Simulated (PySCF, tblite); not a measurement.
# C8H15BO: geometry, infrared bands and NMR shifts

Wanted: the infrared bands and NMR shifts of C8H15BO (`[BH3-][O+]1C[C@@H]2C=CCC[C@H]1C2`), by calculation.

Programs: tblite 0.8.0 and PySCF 2.14.0, with density-fitted response routines of our own. Each step states its level of theory. These are calculated values for one molecule in the gas phase, unless marked as measured. Atoms count from 0, in the outputs and in this text.

**1. Starting geometry**

25 atoms, charge 0, multiplicity 1; geometry from: force field or distance geometry start.

Bonds of the start (Å): B0–O1 1.49, O1–C2 1.44, C2–C3 1.52, C3–C4 1.53, C4–C5 1.34, C5–C6 1.51, C6–C7 1.53, C7–C8 1.55, C8–C9 1.52, C8–O1 1.43, C9–C3 1.48, B0–H10 1.20, B0–H11 1.20, B0–H12 1.19, C2–H13 1.10, C2–H14 1.13, C3–H15 1.12, C4–H16 1.08, C5–H17 1.09, C6–H18 1.11, C6–H19 1.11, C7–H20 1.11, C7–H21 1.11, C8–H22 1.12, C9–H23 1.12, C9–H24 1.11.

**2. Geometry optimisation with GFN2-xTB**

The job: settings as JSON, then the geometry in Å.

```
{"job": {"kind": "relax", "xc": "GFN2-xTB", "basis": "xTB"}, "charge": 0, "multiplicity": 1}
B     -2.338900     1.321100    -0.052800
O     -1.009700     0.737200     0.270300
C     -1.123100    -0.601600     0.801300
C     -0.245600    -1.521400    -0.035300
C      1.115000    -1.780400     0.603000
C      2.020700    -0.827200     0.884300
C      1.776200     0.665900     0.833600
C      1.255100     1.181400    -0.510700
C     -0.157800     0.656100    -0.875100
C     -0.113700    -0.792800    -1.322000
H     -3.040000     1.341000     0.920100
H     -2.899700     0.694300    -0.907900
H     -2.219300     2.453600    -0.405800
H     -0.823000    -0.606200     1.864400
H     -2.176000    -1.000200     0.776300
H     -0.751200    -2.506400    -0.179600
H      1.409900    -2.811700     0.741600
H      2.996600    -1.157500     1.246000
H      2.736700     1.181300     1.054000
H      1.091900     0.953000     1.664900
H      1.196800     2.292300    -0.452000
H      1.973500     0.933500    -1.319800
H     -0.503300     1.284300    -1.730300
H      0.807200    -1.060300    -1.891700
H     -0.989200    -1.005100    -1.967500
```

Started as:

```
OMP_NUM_THREADS=1 python probes_run.py task.json out
```

The driver reads the jobs from task.json and runs them one after another.

**Question.** This job is followed by: GFN2-xTB harmonic vibrations, gas phase; GIAO PBE0/pcSseg-1 NMR shielding, non-relativistic, gas phase. Predict these results of the whole session: strongest single infrared mode (GFN2-xTB); zero-point energy (GFN2-xTB); 13C shifts against TMS (PBE0/pcSseg-1); 1H shifts against TMS (PBE0/pcSseg-1, means over atoms taken as alike); 11B shifts against BF3·OEt2 (PBE0/pcSseg-1); 17O shifts against H2O (PBE0/pcSseg-1); surface potential, least and greatest.

**Answer**, as computed:

| quantity | value |
| --- | --- |
| strongest single infrared mode (GFN2-xTB) | 2414 cm⁻¹, 255 km/mol |
| zero-point energy (GFN2-xTB) | 135.1 kcal/mol |
| 13C shifts against TMS (PBE0/pcSseg-1) | 145.3, 141.6, 90.9, 87.3, 43.0, 40.8, 34.7, 26.3 ppm |
| 1H shifts against TMS (PBE0/pcSseg-1, means over atoms taken as alike) | 6.43, 6.25, 4.94, 4.34, 4.32, 3.06, 2.85, 2.79, 2.60, 2.28, 2.17, 1.49, 1.12 ppm |
| 11B shifts against BF3·OEt2 (PBE0/pcSseg-1) | -1.9 ppm |
| 17O shifts against H2O (PBE0/pcSseg-1) | 53.8 ppm |
| surface potential, least and greatest | -1.51 V and 1.10 V |

**Reading.** Relaxing lowered the energy by 0.438 eV in 86 steps; the close pair that moved most is B0–O1, from 1.487 to 1.631 Å. All 69 modes are real, so the xTB geometry is a minimum. The strongest single mode, at 2414 cm⁻¹, moves mainly H11. Unscaled tight-binding wavenumbers are off by several per cent, some by more. Its intensities can rank the bands wrongly.

Wall times with 25 atoms in the input: PBE0/pcSseg-1 NMR shielding in PySCF, 2.3 min, on one thread of Arm Neoverse N1. The hosts were shared with other jobs, which can slow a run.
